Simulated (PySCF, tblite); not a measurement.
# C₆H₁₃NOSi₂: geometry, infrared bands and NMR shifts

What infrared bands and NMR shifts should C₆H₁₃NOSi₂ (`N#CC[C@H]1C[C@@H]([SiH2]O[SiH3])C1`) show?

Programs: tblite 0.8.0 and PySCF 2.14.0, with density-fitted response routines of our own. Each step states its level of theory. These are calculated values for one molecule in the gas phase, unless marked as measured. Atoms are numbered from 0 throughout.

## Step 1: The starting structure

23 atoms, charge 0, multiplicity 1; geometry from: force field or distance geometry start.

Bonds of the start (Å): N0–C1 1.15, C1–C2 1.48, C2–C3 1.50, C3–C4 1.56, C4–C5 1.54, C5–Si6 1.92, Si6–O7 1.65, O7–Si8 1.65, C5–C9 1.54, C9–C3 1.55, C2–H10 1.09, C2–H11 1.10, C3–H12 1.12, C4–H13 1.09, C4–H14 1.10, C5–H15 1.11, Si6–H16 1.49, Si6–H17 1.49, Si8–H18 1.47, Si8–H19 1.48, Si8–H20 1.48, C9–H21 1.09, C9–H22 1.10.

## Step 2: Geometry optimisation with GFN2-xTB

What the job is given:

```
{"job": {"kind": "relax", "xc": "GFN2-xTB", "basis": "xTB"}, "charge": 0, "multiplicity": 1}
N     -4.512700    -0.898600    -1.323300
C     -3.696700    -0.159600    -0.981200
C     -2.632500     0.758100    -0.524100
C     -1.894600     0.205700     0.663700
C     -0.930500    -0.997900     0.428200
C      0.001700    -0.365000     1.475700
Si     1.884700    -0.517300     1.137200
O      2.309900    -0.022600    -0.378700
Si     3.664200     0.076600    -1.323500
C     -0.642800     0.995200     1.127200
H     -1.954700     0.955600    -1.358300
H     -3.099200     1.719100    -0.256100
H     -2.577900     0.012200     1.528300
H     -1.329000    -1.980800     0.675300
H     -0.536200    -1.029400    -0.599500
H     -0.230400    -0.689200     2.512000
H      2.631200     0.304000     2.127400
H      2.303000    -1.936300     1.316900
H      4.241800    -1.266800    -1.508500
H      3.296700     0.650800    -2.637200
H      4.648000     0.971300    -0.663700
H     -0.800900     1.678200     1.966800
H     -0.147700     1.563600     0.325600
```

Started as:

```
$ OMP_NUM_THREADS=1 python probes_run.py task.json out
```

One launch serves the whole session: the jobs run in the order shown.

Log:

```text
step      E/eV     max force
  0    -815.65214    1.422
  1    -815.75155    2.204
  2    -815.73100    4.375
  3    -815.84577    0.563
  4    -815.86438    0.399
  5    -815.87838    0.287
  6    -815.88450    0.268
  7    -815.89561    0.225
  8    -815.90347    0.247
  9    -815.90991    0.176
 10    -815.91384    0.123
 11    -815.91678    0.147
 12    -815.91891    0.126
 13    -815.92052    0.089
 14    -815.92169    0.059
 15    -815.92266    0.082
 16    -815.92359    0.093
 17    -815.92450    0.068
 18    -815.92527    0.058
 19    -815.92592    0.058
 20    -815.92652    0.048
 21    -815.92713    0.057
 22    -815.92774    0.051
 23    -815.92840    0.065
 24    -815.92923    0.079
 25    -815.93033    0.091
 26    -815.93165    0.084
 27    -815.93317    0.090
 28    -815.93502    0.115
 29    -815.93744    0.158
 30    -815.94034    0.189
 31    -815.94310    0.142
 32    -815.94520    0.095
 33    -815.94686    0.092
 34    -815.94865    0.110
 35    -815.95069    0.105
 36    -815.95271    0.102
 37    -815.95451    0.093
 38    -815.95627    0.091
 39    -815.95810    0.097
 40    -815.95976    0.087
 41    -815.96120    0.101
 42    -815.96238    0.137
 43    -815.96387    0.165
 44    -815.96547    0.117
 45    -815.96798    0.082
 46    -815.96879    0.077
 47    -815.97063    0.100
 48    -815.97187    0.075
 49    -815.97337    0.082
 50    -815.97504    0.101
 51    -815.97671    0.175
 52    -815.97946    0.184
 53    -815.98232    0.115
 54    -815.98565    0.183
 55    -815.98787    0.181
 56    -815.99188    0.163
 57    -815.99424    0.141
 58    -815.99501    0.199
 59    -815.99688    0.077
 60    -815.99762    0.069
 61    -816.00066    0.076
 62    -816.00202    0.118
 63    -816.00381    0.096
 64    -816.00537    0.106
 65    -816.00722    0.110
 66    -816.00862    0.096
 67    -816.01007    0.130
 68    -816.01119    0.108
 69    -816.01222    0.143
 70    -816.01296    0.077
 71    -816.01376    0.080
 72    -816.01458    0.116
 73    -816.01525    0.095
 74    -816.01580    0.118
 75    -816.01626    0.081
 76    -816.01685    0.047
 77    -816.01726    0.059
 78    -816.01779    0.059
 79    -816.01813    0.048
 80    -816.01843    0.038
 81    -816.01874    0.035
 82    -816.01907    0.039
 83    -816.01933    0.033
 84    -816.01953    0.037
 85    -816.01969    0.038
 86    -816.01986    0.028
 87    -816.01999    0.023
 88    -816.02011    0.027
 89    -816.02023    0.031
 90    -816.02040    0.036
 91    -816.02064    0.046
 92    -816.02091    0.046
 93    -816.02115    0.039
 94    -816.02138    0.037
 95    -816.02165    0.035
 96    -816.02197    0.052
 97    -816.02230    0.054
 98    -816.02263    0.042
 99    -816.02296    0.041
100    -816.02333    0.052
101    -816.02372    0.053
102    -816.02411    0.047
103    -816.02451    0.043
104    -816.02491    0.042
105    -816.02528    0.044
106    -816.02560    0.068
107    -816.02588    0.068
108    -816.02622    0.063
109    -816.02669    0.049
110    -816.02719    0.050
111    -816.02749    0.067
112    -816.02775    0.033
113    -816.02797    0.041
114    -816.02822    0.035
115    -816.02847    0.030
116    -816.02878    0.043
117    -816.02906    0.036
118    -816.02928    0.089
119    -816.02942    0.020
120    -816.02953    0.024
121    -816.02962    0.019
122    -816.02970    0.017
123    -816.02978    0.019
124    -816.02988    0.024
125    -816.03001    0.036
126    -816.03016    0.044
127    -816.03028    0.035
128    -816.03033    0.019
129    -816.03035    0.012
130    -816.03037    0.011
131    -816.03039    0.009
```

Along the way: (not every step is listed) (the energy doesn't fall at every step)

```
step  energy from step 0 (eV)  largest force (eV/Å)
   0                   0.0000                1.4224
   1                  -0.0994                2.2037
   2                  -0.0789                4.3754
   3                  -0.1936                0.5632
   4                  -0.2122                0.3988
   5                  -0.2262                0.2867
   6                  -0.2324                0.2676
   7                  -0.2435                0.2254
   8                  -0.2513                0.2471
  19                  -0.2738                0.0578
  30                  -0.2882                0.1890
  41                  -0.3091                0.1010
  52                  -0.3273                0.1837
  63                  -0.3517                0.0962
  74                  -0.3637                0.1185
  85                  -0.3675                0.0381
  96                  -0.3698                0.0522
 107                  -0.3737                0.0682
 118                  -0.3771                0.0892
 126                  -0.3780                0.0440
 127                  -0.3781                0.0348
 128                  -0.3782                0.0191
 129                  -0.3782                0.0117
 130                  -0.3782                0.0114
 131                  -0.3782                0.0094
```

Close pairs (by a distance rule), those that changed most:

```
   bond  before (Å)  after (Å)  change (Å)
  C1–C2       1.478      1.439      -0.038
 O7–Si8       1.654      1.617      -0.037
 Si6–O7       1.650      1.620      -0.030
Si6–H17       1.490      1.461      -0.029
 C3–H12       1.119      1.093      -0.026
  C2–C3       1.503      1.529      +0.026
Si6–H16       1.487      1.462      -0.025
Si8–H20       1.484      1.460      -0.024
```

The next job starts from the end point, and lists it.

## Step 3: Harmonic vibrations with GFN2-xTB

What the job is given:

```
{"job": {"kind": "ir", "xc": "GFN2-xTB", "basis": "xTB"}, "charge": 0, "multiplicity": 1}
N     -3.654760    -0.763287    -1.992482
C     -2.882036    -0.086711    -1.490012
C     -1.911913     0.750270    -0.834441
C     -1.634188     0.249304     0.583278
C     -0.878362    -1.081478     0.711008
C      0.073825    -0.426949     1.734995
Si     1.938747    -0.706054     1.506345
O      2.330944    -0.257220     0.000133
Si     2.618475     0.262975    -1.504093
C     -0.495876     0.951597     1.338271
H     -0.987703     0.741227    -1.420458
H     -2.296287     1.774622    -0.804474
H     -2.564397     0.245688     1.157189
H     -1.459282    -1.932210     1.062914
H     -0.374833    -1.361912    -0.213673
H     -0.229675    -0.684055     2.750832
H      2.706211     0.154683     2.405805
H      2.272897    -2.124394     1.611466
H      3.157004    -0.873475    -2.243258
H      1.338615     0.708671    -2.065234
H      3.552329     1.379526    -1.389200
H     -0.791342     1.606695     2.156194
H      0.166853     1.499471     0.669322
```

Log:

```text
mode    cm-1     km/mol
  1     -66.8      0.10
  2       7.1      1.87
  3      29.1      1.38
  4      40.6      2.22
  5      51.0      4.50
  6      64.9      3.92
  7     125.5      3.94
  8     152.4      5.33
  9     206.6      0.12
 10     318.6      3.28
 11     347.9      7.69
 12     381.7      6.21
 13     390.4      1.40
 14     491.7      7.38
 15     510.7     69.60
 16     533.4     10.05
 17     585.4      7.24
 18     593.5     13.47
 19     604.0     62.01
 20     611.2     81.29
 21     726.1    258.24
 22     754.8     79.37
 23     769.9    409.37
 24     776.8    366.50
 25     784.7    205.01
 26     828.1    219.60
 27     843.5     10.71
 28     878.8     11.22
 29     917.9      0.63
 30     997.8      8.06
 31    1006.3      6.93
 32    1016.3      0.44
 33    1058.8      5.99
 34    1067.8      4.74
 35    1091.0      4.59
 36    1102.1      1.93
 37    1116.4    612.31
 38    1149.8     10.03
 39    1197.4      8.75
 40    1219.3      0.62
 41    1232.4      1.61
 42    1247.1      1.61
 43    1260.3      0.04
 44    1274.2      1.28
 45    1287.8      8.53
 46    1334.1     21.98
 47    1423.8      4.20
 48    1479.1      0.07
 49    1489.3      0.02
 50    2212.4    370.28
 51    2253.7    263.11
 52    2273.9    165.18
 53    2279.2    502.60
 54    2295.1    210.63
 55    2411.6    228.69
 56    2944.6      2.98
 57    2955.5     19.45
 58    2958.4     17.79
 59    2967.3     26.83
 60    2990.0      1.63
 61    2997.3    117.10
 62    3003.5     57.15
 63    3008.3     45.15
```

The strongest bands and the atoms that carry them (share of the mass-weighted mode):

```
cm⁻¹  km/mol                                   atoms
 726   258.2                      H16 25 %, H17 23 %
 770   409.4  H18 38 %, H20 27 %, H16 13 %, H17 13 %
 777   366.5   Si6 16 %, H16 12 %, H17 12 %, C5 11 %
1116   612.3                                 O7 79 %
2212   370.3                                H19 94 %
2254   263.1                      H16 78 %, H17 14 %
2279   502.6                      H20 79 %, H18 11 %
2412   228.7                        C1 60 %, N0 39 %
```

## Step 4: Nuclear shieldings: PBE0/pcSseg-1

The job, as its differences from that of step 3:

```diff
@@ -1,2 +1,2 @@
-{"job": {"kind": "ir", "xc": "GFN2-xTB", "basis": "xTB"}, "charge": 0, "multiplicity": 1}
+{"job": {"kind": "nmr", "xc": "PBE0", "basis": "pcSseg-1"}, "charge": 0, "multiplicity": 1}
 N     -3.654760    -0.763287    -1.992482
```

With the program's defaults for keys left out, this is: GIAO PBE0/pcSseg-1 NMR shielding, non-relativistic, gas phase.

Log:

```text
coarse grid: 19976 points
cycle   1  E = -944.4915783003  dE =  1.264e+00  |g| = 8.805e-01  |ddm| = 4.454e+00
cycle   2  E = -944.1786279425  dE =  3.130e-01  |g| = 1.530e+00  |ddm| = 1.989e+00
cycle   3  E = -944.6361641581  dE = -4.575e-01  |g| = 1.937e-01  |ddm| = 1.403e+00
cycle   4  E = -944.6419705884  dE = -5.806e-03  |g| = 1.116e-01  |ddm| = 1.930e-01
cycle   5  E = -944.6444636788  dE = -2.493e-03  |g| = 2.710e-02  |ddm| = 9.653e-02
cycle   6  E = -944.6446160228  dE = -1.523e-04  |g| = 6.312e-03  |ddm| = 2.665e-02
cycle   7  E = -944.6446246724  dE = -8.650e-06  |g| = 1.573e-03  |ddm| = 7.161e-03
final grid: 183136 points
cycle   8  E = -944.7147151228  dE = -3.923e-05  |g| = 1.210e-02  |ddm| = 3.815e-02
cycle   9  E = -944.7146821899  dE =  3.293e-05  |g| = 1.751e-02  |ddm| = 2.442e-02
cycle  10  E = -944.7147474140  dE = -6.522e-05  |g| = 1.342e-03  |ddm| = 1.442e-02
cycle  11  E = -944.7147477595  dE = -3.455e-07  |g| = 4.114e-04  |ddm| = 1.268e-03
cycle  12  E = -944.7147477863  dE = -2.686e-08  |g| = 2.159e-04  |ddm| = 4.552e-04
cycle  13  E = -944.7147477952  dE = -8.820e-09  |g| = 7.000e-05  |ddm| = 1.754e-04
cycle  14  E = -944.7147477961  dE = -9.766e-10  |g| = 1.423e-05  |ddm| = 5.848e-05
converged SCF energy = -944.7147477961

GIAO shielding tensors (ppm)
atom      isotropic    diamagn.    paramagn.     s11        s22        s33       span
  0 N      -30.928     340.024    -370.952   -202.342   -193.039    302.597    504.940
  1 C       63.694     259.409    -195.714    -53.603    -48.060    292.746    346.348
  2 C      160.997     247.527     -86.529    147.053    155.989    179.950     32.898
  3 C      153.029     256.093    -103.064    140.128    156.403    162.557     22.429
  4 C      158.335     250.526     -92.191    145.663    148.373    180.969     35.305
  5 C      169.201     258.150     -88.950    163.258    171.771    172.573      9.316
  6 Si     376.136     879.764    -503.628    335.231    377.644    415.534     80.302
  7 O      337.677     398.144     -60.467    252.523    366.879    393.630    141.107
  8 Si     392.675     879.752    -487.077    356.233    358.847    462.946    106.713
  9 C      158.886     250.177     -91.291    144.350    150.518    181.791     37.440
 10 H       29.384      31.043      -1.658     24.802     29.117     34.235      9.433
 11 H       29.373      27.326       2.048     24.666     28.109     35.345     10.680
 12 H       28.932      33.530      -4.599     25.171     28.712     32.911      7.740
 13 H       29.172      32.957      -3.785     25.600     26.660     35.256      9.656
 14 H       29.811      34.492      -4.681     26.834     30.332     32.268      5.434
 15 H       30.080      32.694      -2.614     26.924     27.748     35.568      8.644
 16 H       26.756      28.334      -1.578     22.663     25.137     32.467      9.803
 17 H       26.745      28.671      -1.926     22.773     25.084     32.379      9.606
 18 H       26.421      28.485      -2.064     23.135     24.388     31.739      8.604
 19 H       26.324      31.608      -5.284     21.660     27.269     30.043      8.383
 20 H       26.447      28.193      -1.746     23.084     24.449     31.808      8.724
 21 H       29.406      31.890      -2.484     25.896     26.327     35.994     10.098
 22 H       29.983      33.656      -3.674     27.432     29.746     32.770      5.338
```

Run time: 2 min. Hardware: 1 thread of Arm Neoverse N1, shared host; peak memory 1.1 GiB.

Shifts follow as δ = σ(reference) − σ, with reference shieldings (ppm) from runs at the same level and on the same kind of geometry: 1H TMS 31.72, 13C TMS 186.9, 29Si TMS 349.2, 15N NH3 267.7, 17O H2O 336.1. The references are single molecules in the gas phase, so shifts against H2O, NH3, PH3, H3PO4 or CFCl3 are not on the usual liquid scales and can be off by tens of ppm. Atoms listed in one row are averaged.

```
        atoms                            environment  σ (ppm)  δ (ppm)  δ scaled to CDCl3
           C1                         nitrile carbon     63.7    123.2              118.4
           C3                       sp3 CH in a ring    153.0     33.9               31.2
       C4, C9                      sp3 CH2 in a ring    158.6     28.3               25.7
           C2                 sp3 CH2 α to a nitrile    161.0     25.9               23.4
           C5                    sp3 CH bonded to Si    169.2     17.7               15.4
H18, H19, H20      hydrogen on a silicon bonded to O    26.40     5.32                  –
     H16, H17   hydrogen on a silicon bonded to C, O    26.75     4.97                  –
          H12        hydrogen on an sp3 CH in a ring    28.93     2.79               2.73
     H13, H21       hydrogen on an sp3 CH2 in a ring    29.29     2.43               2.39
     H10, H11  hydrogen on an sp3 CH2 α to a nitrile    29.38     2.34               2.31
     H14, H22       hydrogen on an sp3 CH2 in a ring    29.90     1.82               1.82
          H15     hydrogen on an sp3 CH bonded to Si    30.08     1.64               1.65
           N0                       nitrile nitrogen    -30.9    298.7                  –
          Si6            silicon bonded to C, O, 2 H    376.1    -27.0                  –
          Si8               silicon bonded to O, 3 H    392.7    -43.5                  –
           O7                  oxygen bonded to 2 Si    337.7     -1.6                  –
```

The scaled column applies a straight-line fit of computed shieldings to shifts measured in CDCl3 (root-mean-square error 0.16 ppm for H, 1.9 ppm for C).

Charges from the same density, by scheme (e):

```
 atoms  Mulliken    IAO  Hirshfeld  ESP fit
    N0     -0.25  -0.26      -0.24    -0.51
    C1      0.05   0.14       0.09     0.51
    C2     -0.14  -0.30      -0.04    -0.71
    C3     -0.38  -0.09      -0.01     0.40
C4, C9     -0.07  -0.26      -0.07    -0.39
    C5     -0.59  -0.41      -0.12    -0.01
   Si6      0.93   1.01       0.40     0.40
    O7     -0.71  -0.89      -0.30    -0.35
   Si8      0.74   0.90       0.40     0.63
```

Mayer bond orders: N0–C1 3.07, C1–C2 1.02, C2–C3 0.99, C3–C4 1.00, C4–C5 1.01, C5–Si6 0.86, Si6–O7 0.92, O7–Si8 0.93, C5–C9 1.01, C9–C3 1.01.

Ring of atoms C3, C4, C5, C9: NICS(0) -0.6, NICS(1) -0.4, NICS(1)zz 4.1 ppm (means of both faces).

## Step 5: Results

| quantity | value |
| --- | --- |
| strongest single infrared mode (GFN2-xTB) | 1116 cm⁻¹, 612 km/mol |
| zero-point energy (GFN2-xTB) | 107.1 kcal/mol |
| 13C shifts against TMS (PBE0/pcSseg-1, means over atoms taken as alike) | 123.2, 33.9, 28.3, 25.9, 17.7 ppm |
| 1H shifts against TMS (PBE0/pcSseg-1, means over atoms taken as alike) | 5.32, 4.97, 2.79, 2.43, 2.34, 1.82, 1.64 ppm |
| 15N shifts against NH3 (PBE0/pcSseg-1) | 298.7 ppm |
| 29Si shifts against TMS (PBE0/pcSseg-1) | -27.0, -43.5 ppm |
| 17O shifts against H2O (PBE0/pcSseg-1) | -1.6 ppm |

What this shows: Over 131 steps the energy fell by 0.378 eV; of the close pairs, C1–C2 changed most, 1.478 to 1.439 Å. The lowest mode is imaginary (67i cm⁻¹), so the xTB geometry is not a minimum. The strongest single mode, at 1116 cm⁻¹, moves mainly O7. GFN2-xTB is a fitted tight-binding method: band positions and strengths are rough. Its intensities can rank the bands wrongly. C1 (nitrile carbon) lies farthest downfield among carbon, at 123.2 ppm; this is the usual window of a C≡N carbon, which has no attached hydrogen. At PBE0/pcSseg-1: The largest span, 505 ppm, is at N0, where the paramagnetic term is -371 ppm.
